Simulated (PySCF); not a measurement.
# CH₈GeOSi: runs on many settings, part 2 of 2

PySCF 2.14.0. Atoms count from 0.

### Step 5. Ultraviolet spectrum: LC-wPBE/def2-SVPD

Job settings and geometry (Å):

```
{"job": {"kind": "uv", "xc": "LC-wPBE", "basis": "def2-SVPD", "nstates": 25, "ntriplets": 0, "tda": false, "scf": {"guess": "1e", "max_cycle": 94}}, "charge": 0, "multiplicity": 1}
C      2.222070     0.431087     0.102387
O      0.829304     0.449959     0.025255
Si    -0.193813    -0.803111     0.020415
Ge    -2.227676     0.287714    -0.133314
H      2.635194     0.886136    -0.799986
H      2.607486    -0.584501     0.196719
H      2.537998     1.013650     0.969874
H      0.074668    -1.712275    -1.102281
H     -0.044298    -1.620123     1.232851
H     -3.261423    -0.542211    -0.835801
H     -2.275817     1.590150    -0.871118
H     -2.902495     0.602839     1.168971
```

Method: TDDFT LC-wPBE/def2-SVPD, vertical, gas phase, core orbitals frozen in the response.

What it wrote:

```text
final grid: 90360 points
cycle   1  E = -2048.6862789311  dE =  3.358e+02  |g| = 2.092e+01  |ddm| = 3.054e+02
cycle   2  E = -2288.6861785579  dE = -2.400e+02  |g| = 7.795e+00  |ddm| = 3.101e+02
cycle   3  E = -2051.0464852088  dE =  2.376e+02  |g| = 2.106e+01  |ddm| = 1.675e+02
cycle   4  E = -2077.4430386815  dE = -2.640e+01  |g| = 1.927e+01  |ddm| = 3.168e+01
cycle   5  E = -2079.4547712196  dE = -2.012e+00  |g| = 1.916e+01  |ddm| = 4.783e+00
cycle   6  E = -2080.3764922594  dE = -9.217e-01  |g| = 1.911e+01  |ddm| = 3.072e+00
cycle   7  E = -2080.7026362515  dE = -3.261e-01  |g| = 1.910e+01  |ddm| = 1.167e+00
cycle   8  E = -2080.7028554192  dE = -2.192e-04  |g| = 1.910e+01  |ddm| = 2.398e-03
cycle   9  E = -2080.8377793190  dE = -1.349e-01  |g| = 1.908e+01  |ddm| = 4.773e-01
cycle  10  E = -2071.2135943268  dE =  9.624e+00  |g| = 1.956e+01  |ddm| = 3.372e+01
cycle  11  E = -2194.5314147789  dE = -1.233e+02  |g| = 9.947e+00  |ddm| = 1.755e+02
cycle  12  E = -2184.5538451708  dE =  9.978e+00  |g| = 1.487e+01  |ddm| = 1.303e+02
cycle  13  E = -2348.2633450679  dE = -1.637e+02  |g| = 1.067e+01  |ddm| = 6.051e+01
cycle  14  E = -2462.5137458420  dE = -1.143e+02  |g| = 6.814e+00  |ddm| = 3.881e+01
cycle  15  E = -2375.1943190299  dE =  8.732e+01  |g| = 1.027e+01  |ddm| = 2.337e+02
cycle  16  E = -2482.9557360094  dE = -1.078e+02  |g| = 2.261e+00  |ddm| = 2.367e+02
cycle  17  E = -2483.5664312605  dE = -6.107e-01  |g| = 1.217e+00  |ddm| = 4.412e+00
cycle  18  E = -2483.7230514290  dE = -1.566e-01  |g| = 5.009e-01  |ddm| = 1.170e+00
cycle  19  E = -2483.7715364872  dE = -4.849e-02  |g| = 2.600e-01  |ddm| = 7.496e-01
cycle  20  E = -2483.7854990533  dE = -1.396e-02  |g| = 8.859e-02  |ddm| = 3.505e-01
cycle  21  E = -2483.7873517609  dE = -1.853e-03  |g| = 2.491e-02  |ddm| = 1.842e-01
cycle  22  E = -2483.7874704411  dE = -1.187e-04  |g| = 5.841e-03  |ddm| = 4.658e-02
cycle  23  E = -2483.7874777621  dE = -7.321e-06  |g| = 1.145e-03  |ddm| = 1.398e-02
cycle  24  E = -2483.7874783187  dE = -5.567e-07  |g| = 2.531e-04  |ddm| = 3.836e-03
cycle  25  E = -2483.7874783899  dE = -7.112e-08  |g| = 4.647e-05  |ddm| = 1.049e-03
cycle  26  E = -2483.7874783918  dE = -1.957e-09  |g| = 9.261e-06  |ddm| = 2.551e-04
cycle  27  E = -2483.7874783919  dE = -9.550e-11  |g| = 2.250e-06  |ddm| = 5.080e-05
converged SCF energy = -2483.7874783919

Static polarisability (au): isotropic 74.117, principal 65.243 69.242 87.864

Singlet excitations
state   eV       nm        f      main configurations
  1   7.0982    174.7   0.04632   H->L 0.73, H->L+2 0.13
  2   7.2222    171.7   0.00391   H-1->L 0.72, H-1->L+1 0.11
  3   7.9553    155.9   0.04367   H->L+3 0.70, H->L+2 0.09
  4   8.4884    146.1   0.12672   H->L+1 0.61
  5   8.5380    145.2   0.01432   H-2->L 0.32, H-1->L+2 0.12, H-4->L 0.10
  6   8.6013    144.1   0.09837   H-1->L+3 0.15, H-4->L 0.14, H-1->L+1 0.12
  7   8.6111    144.0   0.01783   H-1->L+3 0.19, H-1->L+2 0.17, H->L+2 0.13
  8   8.7315    142.0   0.02900   H-1->L+1 0.15, H-2->L 0.12, H-1->L+2 0.10
  9   8.7900    141.1   0.08931   H-1->L+2 0.38, H-1->L+3 0.17
 10   8.8673    139.8   0.09951   H-4->L 0.25, H-1->L+3 0.18, H->L+2 0.11
 11   9.0429    137.1   0.39090   H-3->L 0.48, H->L+2 0.09
 12   9.1543    135.4   0.07634   H-3->L+3 0.30, H-3->L+1 0.15, H-2->L 0.11
 13   9.2063    134.7   0.01931   H-2->L+1 0.32, H-1->L+4 0.28, H-5->L 0.14
 14   9.3192    133.0   0.10912   H-1->L+4 0.24, H-2->L+1 0.22, H-2->L+2 0.20
 15   9.4050    131.8   0.09478   H->L+5 0.21, H-3->L+3 0.19, H->L+6 0.13
 16   9.4931    130.6   0.10665   H->L+6 0.16, H-3->L+1 0.13, H-2->L+3 0.08
 17   9.5559    129.7   0.05689   H-5->L 0.24, H-3->L+1 0.14, H-1->L+4 0.09
 18   9.6432    128.6   0.18337   H-2->L+3 0.17, H-4->L+2 0.15, H-3->L+1 0.12
 19   9.7012    127.8   0.08842   H->L+4 0.15, H-4->L+2 0.12
 20   9.7307    127.4   0.05386   H-4->L+3 0.33, H->L+7 0.18, H->L+5 0.09
 21   9.8083    126.4   0.21222   H-2->L+3 0.24, H-4->L+2 0.10, H->L+7 0.09
 22   9.9155    125.0   0.08170   H-4->L+3 0.18, H-4->L+1 0.12
 23   9.9996    124.0   0.00732   H-1->L+7 0.22, H-5->L 0.10
 24  10.0316    123.6   0.05255   H-3->L+2 0.17
 25  10.0967    122.8   0.06165   H-1->L+7 0.11, H-4->L+3 0.10, H->L+7 0.09
```

It took 84 s on 1 thread of Arm Neoverse N1, shared host; peak memory 0.76 GiB.

Despite a poor start guess, the SCF converged in 27 cycles.

Key values: HOMO -10.84 eV, LUMO 1.74 eV; lowest singlet 7.10 eV.

### Step 6. Shielding tensors: OPBE/pcSseg-1 in dimethylsulfoxide

Same as in step 5 but for these lines:

```diff
@@ -1,2 +1,2 @@
-{"job": {"kind": "uv", "xc": "LC-wPBE", "basis": "def2-SVPD", "nstates": 25, "ntriplets": 0, "tda": false, "scf": {"guess": "1e", "max_cycle": 94}}, "charge": 0, "multiplicity": 1}
+{"job": {"kind": "nmr", "xc": "OPBE", "basis": "pcSseg-1", "solvent": "dimethylsulfoxide", "pop": true}, "charge": 0, "multiplicity": 1}
 C      2.222070     0.431087     0.102387
```

Method: GIAO OPBE/pcSseg-1 NMR shielding, non-relativistic, IEF-PCM dimethylsulfoxide.

What it wrote:

```text
coarse grid: 43968 points
cycle   1  E = -2484.7785152860  dE = -4.090e-01  |g| = 1.039e+00  |ddm| = 3.156e+00
cycle   2  E = -2484.4034819026  dE =  3.750e-01  |g| = 1.692e+00  |ddm| = 2.449e+00
cycle   3  E = -2484.8735912515  dE = -4.701e-01  |g| = 3.545e-01  |ddm| = 2.135e+00
cycle   4  E = -2484.8950209981  dE = -2.143e-02  |g| = 9.510e-02  |ddm| = 2.902e-01
cycle   5  E = -2484.8958060522  dE = -7.851e-04  |g| = 2.265e-02  |ddm| = 7.828e-02
cycle   6  E = -2484.8958913373  dE = -8.529e-05  |g| = 3.987e-03  |ddm| = 2.469e-02
cycle   7  E = -2484.8958946109  dE = -3.274e-06  |g| = 1.513e-03  |ddm| = 4.038e-03
final grid: 90360 points
cycle   8  E = -2484.8959260303  dE =  3.171e-07  |g| = 2.020e-03  |ddm| = 3.532e-03
cycle   9  E = -2484.8959251036  dE =  9.267e-07  |g| = 2.893e-03  |ddm| = 3.873e-03
cycle  10  E = -2484.8959269316  dE = -1.828e-06  |g| = 2.210e-04  |ddm| = 2.352e-03
cycle  11  E = -2484.8959269407  dE = -9.103e-09  |g| = 2.477e-05  |ddm| = 1.842e-04
cycle  12  E = -2484.8959269408  dE = -1.246e-10  |g| = 2.458e-06  |ddm| = 2.395e-05
converged SCF energy = -2484.8959269408

GIAO shielding tensors (ppm)
atom      isotropic    diamagn.    paramagn.     s11        s22        s33       span
  0 C      131.903     241.939    -110.036    103.441    103.675    188.593     85.152
  1 O      351.847     398.370     -46.523    311.667    369.712    374.160     62.493
  2 Si     377.069     881.494    -504.424    300.848    351.661    478.699    177.851
  3 Ge    1678.408    2760.052   -1081.644   1628.814   1694.636   1711.774     82.960
  4 H       27.642      27.684      -0.042     23.313     25.124     34.487     11.174
  5 H       28.070      27.873       0.197     24.215     25.612     34.383     10.169
  6 H       27.652      27.684      -0.032     23.334     25.117     34.506     11.172
  7 H       26.147      29.214      -3.067     22.593     24.972     30.875      8.282
  8 H       26.122      29.175      -3.052     22.832     24.802     30.733      7.901
  9 H       28.876      29.599      -0.723     22.581     23.063     40.984     18.403
 10 H       28.606      30.233      -1.627     22.282     23.286     40.249     17.967
 11 H       28.601      29.881      -1.280     22.355     23.032     40.417     18.062
```

Wall time 19 s (1 thread of Arm Neoverse N1, shared host); peak memory 0.7 GiB.

Key values: σ C0 131.9, O1 351.8, Si2 377.1, Ge3 1678, H7 26.13, H4 27.79 ppm (means over like atoms).

### Step 7. Comparing the runs: NMR shifts

Shifts (ppm), means over like atoms, with basis size and wall time:

| run | C0 | H7 | H4 | H9 | Si2 | functions | time |
| --- | --- | --- | --- | --- | --- | --- | --- |
| PBE0/pcSseg-1 | 56.0 | 5.34 | 3.71 | 3.02 | -20.7 | 139 | 28 s |
| OPBE/pcSseg-1 in dimethylsulfoxide | 56.5 | 5.51 | 3.86 | 2.95 | -20.8 | 139 | 19 s |

### Step 8. Comparing the runs: electronic excitations

Excitations and ground-state properties, with basis size and wall time:

| run | lowest singlet (eV) | brightest (eV) | f | gap (eV) | α (Å³) | μ (D) | functions | time |
| --- | --- | --- | --- | --- | --- | --- | --- | --- |
| PBE0/def2-SVPD | 6.52 | 6.63 | 0.039 | 7.92 | 11.38 | 1.72 | 169 | 35 s |
| LC-wPBE/def2-SVPD | 7.10 | 9.04 | 0.391 | 12.58 | 10.98 | 1.81 | 169 | 84 s |

### Step 9. Outcome

The summary covers parts 1 to 2.

| quantity | value |
| --- | --- |
| 13C shifts against TMS (PBE0/pcSseg-1) | 56.0 ppm |
| 1H shifts against TMS (PBE0/pcSseg-1, means over atoms taken as alike) | 5.34, 3.71, 3.02 ppm |
| 17O shifts against H2O (PBE0/pcSseg-1) | -24.5 ppm |
| 29Si shifts against TMS (PBE0/pcSseg-1) | -20.7 ppm |
| 73Ge shifts against GeMe4 (PBE0/pcSseg-1) | -389 ppm |
| potential on the surface of density 0.002 e/bohr³, 1st and 99th percentile | -1.04 V and 1.21 V |
| lowest singlet (PBE0/def2-SVPD) | 6.52 eV (190 nm), f = 0.002 |
| brightest single state of those computed | state 2, 6.63 eV, f = 0.039 |
| lowest triplet | 5.99 eV |
| largest coupling of the table (B3LYP/pcSseg-0) | 1J(Si,H) Si2–H7, -270.6 Hz (mean over like pairs) |
| range of the shift of C0 | 56.0 to 56.5 ppm |
| range of the lowest singlet | 6.52 to 7.10 eV |

**Reading.** Single values in the summary come from the first sound run of each kind (PBE0/pcSseg-1; PBE0/def2-SVPD; B3LYP/pcSseg-0), which need not be the best level. At PBE0/pcSseg-1: Shielding is most anisotropic at Si2 (span 183 ppm, paramagnetic term -510 ppm). The first singlet state (HOMO→LUMO 0.97) lies at 6.52 eV and is weak; of the 6 states computed, the strongest absorption comes from state 2 at 6.63 eV. The lowest triplet lies 0.53 eV below the lowest singlet (triplets in Tamm-Dancoff, singlets in full TDDFT). In the run at B3LYP/pcSseg-0, the largest coupling of the table is Si2–H7 (mean over like pairs), -270.6 Hz, of which the Fermi-contact term gives -271.3 Hz. Couplings across rotatable bonds belong to this one conformer; where others are populated, the observed values are averages. Among the atoms with a shift in every run: Across the 2 runs the shift of C0 moves most, between 56.0 (PBE0/pcSseg-1) and 56.5 ppm (OPBE/pcSseg-1 in dimethylsulfoxide). Each shift counts from a reference computed in the same medium, and that reference moves with the solvent too, so shifts and shieldings show the solvent's effect differently. The lowest singlet runs from 6.52 eV (PBE0/def2-SVPD) to 7.10 eV (LC-wPBE/def2-SVPD), while the orbital gap spans 7.92 to 12.58 eV: the excitation energy moves far less from run to run than the orbital gap does. The lowest state need not be the same one in every run. The runs solved for a few states only, so the brightest column depends on that window. Spin-orbit coupling is left out, which matters for shieldings and couplings at and beside the heavy atoms. Couplings from bases without tight functions are rough.
